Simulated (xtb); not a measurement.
# CH7B2N+ (SMILES B[NH+]BC) at GFN1-xTB

Aim: the vertical doublet–quartet gap of CH7B2N+ at GFN1-xTB, from 2 runs. 

The results are computed with xtb 6.7.1.

3 further runs of the same task are left out: 3 set aside as unsound or not needed.

## (1) The molecule

The species is CH7B2N+ (11 atoms), meant as a doublet with charge +1. As SMILES, `B[NH+]BC`. The coordinates come from a GFN2-xTB relaxation. This is one conformer, not always the lowest.

Bond lengths: B1–N2 1.392 Å, N2–B3 1.395 Å, B3–C4 1.576 Å, B1–H5 1.171 Å, B1–H6 1.178 Å, N2–H7 1.024 Å, B3–H8 1.177 Å, C4–H9 1.094 Å, C4–H10 1.089 Å, C4–H11 1.089 Å. Some angles: B1–N2–B3 135.5°, N2–B3–C4 122.6°, B1–N2–H7 111.7°, B3–N2–H7 112.7°, N2–B1–H5 124.8°, N2–B1–H6 118.6°, N2–B3–H8 123.4°, C4–B3–H8 114.1°, B3–C4–H9 107.5°, B3–C4–H10 111.9°.

## (2) Energy and forces at GFN1-xTB

Input file .CHRG:

```
1
```

Input file .UHF:

```
1
```

Input file coord:

```
$coord angs
     0.2850900    -0.5625500     1.7051600  B
     0.6839900    -0.7501600     0.3853100  N
     0.2447300    -0.3009000    -0.8601900  B
    -0.6843000     0.9617300    -1.0274600  C
     0.5938100    -1.2515100     2.6005500  H
    -0.4114600     0.3527700     1.9599400  H
     1.4582800    -1.4158000     0.3141300  H
     0.5356800    -0.8201100    -1.8751300  H
    -0.9521500     1.3072000    -0.0249800  H
    -0.1846400     1.7661600    -1.5658800  H
    -1.5690200     0.7131700    -1.6114500  H
$end
```

Run with:

```console
$ xtb --grad --gfn 1 -- coord > coord.out 2> xtb.err
```

The program printed:

```text
* xtb version 6.7.1
   ID    Z sym.   atoms
    1    5 B      1, 3
    2    7 N      2
    3    6 C      4
    4    1 H      5-11

           -------------------------------------------------
          |                Calculation Setup                |
           -------------------------------------------------

          program call               : xtb --grad --gfn 1 -- coord
          coordinate file            : coord
          omp threads                :                     1

           -------------------------------------------------
          |                 G F N 1 - x T B                 |
           -------------------------------------------------

      * Hamiltonian:
        H0-scaling (s, p, d)           1.850000    2.250000    2.000000
        zeta-weighting                 0.000000
      * Dispersion:
        s8                             2.400000
        a1                             0.630000
        a2                             5.000000
        s9                             0.000000
      * Repulsion:
        kExp                           1.500000
        rExp                           1.000000
      * Coulomb:
        alpha                          2.000000
        third order                    atomic
        anisotropic                    false
      * Halogen bond correction:
        rad-scale                      1.300000
        damping                        0.440000

          ...................................................
          :                      SETUP                      :
          :.................................................:
          :  # basis functions                  30          :
          :  # atomic orbitals                  30          :
          :  # shells                           22          :
          :  # electrons                        21          :
          :  # halogen bonds                     0          :
          :  max. iterations                   250          :
          :  Hamiltonian                  GFN1-xTB          :
          :  restarted?                      false          :
          :  GBSA solvation                  false          :
          :  PC potential                    false          :
          :  electronic temp.          300.0000000     K    :
          :  accuracy                    1.0000000          :
          :  -> integral cutoff          0.2500000E+02      :
          :  -> integral neglect         0.1000000E-07      :
          :  -> SCF convergence          0.1000000E-05 Eh   :
          :  -> wf. convergence          0.2000000E-04 e    :
          :  Broyden damping             0.4000000          :
          :  net charge                          1          :
          :  unpaired electrons                  1          :
          ...................................................

 iter      E             dE          RMSdq      gap      omega  full diag
   1    -11.4712326 -0.114712E+02  0.751E+00    5.03       0.0  T
   2    -11.5249623 -0.537298E-01  0.447E+00    4.52       1.0  T
   3    -11.4994239  0.255384E-01  0.201E+00    4.02       1.0  T
   4    -11.5094517 -0.100278E-01  0.108E+00    3.96       1.0  T
   5    -11.5232451 -0.137934E-01  0.709E-01    4.24       1.0  T
   6    -11.5339833 -0.107381E-01  0.219E-01    4.28       1.0  T
   7    -11.5351918 -0.120850E-02  0.675E-02    4.29       1.0  T
   8    -11.5352857 -0.939469E-04  0.309E-02    4.30       1.0  T
   9    -11.5353063 -0.205819E-04  0.115E-02    4.29       2.6  T
  10    -11.5353096 -0.326742E-05  0.272E-03    4.29      11.1  T
  11    -11.5353097 -0.185955E-06  0.639E-04    4.29      47.2  T
  12    -11.5353097 -0.869259E-08  0.213E-04    4.29     141.7  T
  13    -11.5353097 -0.121992E-08  0.213E-05    4.29    1412.4  T
  14    -11.5353097 -0.102442E-10  0.138E-06    4.29   21822.2  T

   *** convergence criteria satisfied after 14 iterations ***

         #    Occupation            Energy/Eh            Energy/eV
      -------------------------------------------------------------
         1        2.0000           -0.9885878             -26.9008
       ...           ...                  ...                  ...
         5        2.0000           -0.7448744             -20.2691
         6        2.0000           -0.7225265             -19.6609
         7        2.0000           -0.7186426             -19.5553
         8        2.0000           -0.6998549             -19.0440
         9        2.0000           -0.6954376             -18.9238
        10        1.9999           -0.6662636             -18.1300
        11        1.0001           -0.6494379             -17.6721 (HOMO)
        12                         -0.4916331             -13.3780 (LUMO)
        13                         -0.4182708             -11.3817
        14                         -0.3230010              -8.7893
        15                         -0.3021284              -8.2213
        16                         -0.2898644              -7.8876
       ...                                ...                  ...
        30                          0.4090916              11.1319
      -------------------------------------------------------------
                  HL-Gap            0.1578048 Eh            4.2941 eV
             Fermi-level           -0.6141931 Eh          -16.7130 eV

 SCC (total)                   0 d,  0 h,  0 min,  0.007 sec
 SCC setup                      ...        0 min,  0.000 sec (  1.221%)
 Dispersion                     ...        0 min,  0.000 sec (  0.529%)
 classical contributions        ...        0 min,  0.000 sec (  0.242%)
 integral evaluation            ...        0 min,  0.002 sec ( 20.914%)
 iterations                     ...        0 min,  0.002 sec ( 31.747%)
 molecular gradient             ...        0 min,  0.003 sec ( 43.666%)
 printout                       ...        0 min,  0.000 sec (  1.553%)

         :::::::::::::::::::::::::::::::::::::::::::::::::::::
         ::                     SUMMARY                     ::
         :::::::::::::::::::::::::::::::::::::::::::::::::::::
         :: total energy             -11.365378867338 Eh    ::
         :: gradient norm              0.027682538658 Eh/a0 ::
         :: HOMO-LUMO gap              4.294087596047 eV    ::
         ::.................................................::
         :: SCC energy               -11.535309746154 Eh    ::
         :: -> electrostatic           0.114298704217 Eh    ::
         :: repulsion energy           0.172777969485 Eh    ::
         :: dispersion energy         -0.002847090669 Eh    ::
         :: halogen bond corr.         0.000000000000 Eh    ::
         :: add. restraining           0.000000000000 Eh    ::
         :: total charge               1.000000000000 e     ::
         :::::::::::::::::::::::::::::::::::::::::::::::::::::

           -------------------------------------------------
          |                Property Printout                |
           -------------------------------------------------

    * Orbital Energies and Occupations

         #    Occupation            Energy/Eh            Energy/eV
      -------------------------------------------------------------
         1        2.0000           -0.9885878             -26.9008
         2        2.0000           -0.8339689             -22.6935
         3        2.0000           -0.8099165             -22.0390
         4        2.0000           -0.7925434             -21.5662
         5        2.0000           -0.7448744             -20.2691
         6        2.0000           -0.7225265             -19.6609
         7        2.0000           -0.7186426             -19.5553
         8        2.0000           -0.6998549             -19.0440
         9        2.0000           -0.6954376             -18.9238
        10        1.9999           -0.6662636             -18.1300
        11        1.0001           -0.6494379             -17.6721 (HOMO)
        12                         -0.4916331             -13.3780 (LUMO)
        13                         -0.4182708             -11.3817
        14                         -0.3230010              -8.7893
        15                         -0.3021284              -8.2213
        16                         -0.2898644              -7.8876
        17                         -0.2753023              -7.4914
        18                         -0.2633862              -7.1671
        19                         -0.2420797              -6.5873
        20                         -0.2311529              -6.2900
        21                         -0.0660074              -1.7962
        22                         -0.0305508              -0.8313
       ...                                ...                  ...
        30                          0.4090916              11.1319
      -------------------------------------------------------------
                  HL-Gap            0.1578048 Eh            4.2941 eV
             Fermi-level           -0.6141931 Eh          -16.7130 eV

  Mulliken/CM5 charges         n(s)   n(p)   n(d)
     1B     0.38133  0.16172   0.954  1.665  0.000
     2N    -0.34793 -0.57099   1.483  3.865  0.000
     3B     0.38523  0.18770   0.968  1.647  0.000
     4C    -0.12091 -0.20227   1.061  3.060  0.000
     5H     0.02845  0.14242   0.972  0.000  0.000
     6H     0.04247  0.15728   0.958  0.000  0.000
     7H     0.28415  0.48788   0.716  0.000  0.000
     8H     0.04409  0.15907   0.956  0.000  0.000
     9H     0.09062  0.15168   0.909  0.000  0.000
    10H     0.10719  0.16354   0.893  0.000  0.000
    11H     0.10530  0.16197   0.895  0.000  0.000

Wiberg/Mayer (AO) data.
largest (>0.10) Wiberg bond orders for each atom

 ---------------------------------------------------------------------------
     #   Z sym  total        # sym  WBO       # sym  WBO       # sym  WBO
 ---------------------------------------------------------------------------
     1   5 B    3.182 --     2 N    1.257     5 H    0.880     6 H    0.806
                             3 B    0.106
     2   7 N    3.453 --     1 B    1.257     3 B    1.228     7 H    0.850
     3   5 B    3.226 --     2 N    1.228     4 C    0.911     8 H    0.826
                             1 B    0.106
     4   6 C    3.940 --    11 H    0.949    10 H    0.948     9 H    0.927
                             3 B    0.911
     5   1 H    0.996 --     1 B    0.880
     6   1 H    0.984 --     1 B    0.806
     7   1 H    0.927 --     2 N    0.850
     8   1 H    0.983 --     3 B    0.826
     9   1 H    0.994 --     4 C    0.927
    10   1 H    0.989 --     4 C    0.948
    11   1 H    0.990 --     4 C    0.949
 ---------------------------------------------------------------------------

Topologies differ in total number of bonds
Writing topology from bond orders to xtbtopo.mol

 dipole moment from electron density (au)
     X       Y       Z
   0.5990  -0.6428   0.1888  total (Debye):    2.284

           -------------------------------------------------
          | TOTAL ENERGY              -11.365378867338 Eh   |
          | GRADIENT NORM               0.027682538658 Eh/α |
          | HOMO-LUMO GAP               4.294087596047 eV   |
           -------------------------------------------------

------------------------------------------------------------------------
------------------------------------------------------------------------
 total:
 * wall-time:     0 d,  0 h,  0 min,  0.015 sec
 *  cpu-time:     0 d,  0 h,  0 min,  0.015 sec
 * ratio c/w:     1.000 speedup
 SCF:
 * wall-time:     0 d,  0 h,  0 min,  0.008 sec
 *  cpu-time:     0 d,  0 h,  0 min,  0.008 sec
 * ratio c/w:     1.000 speedup
```

Standard error:

```text
normal termination of xtb
```

Wall time 0.047 s (1 thread of Intel Xeon Platinum 8375C at 2.90GHz (Ice Lake), shared host).

(Part 1 of 2 ends here.)
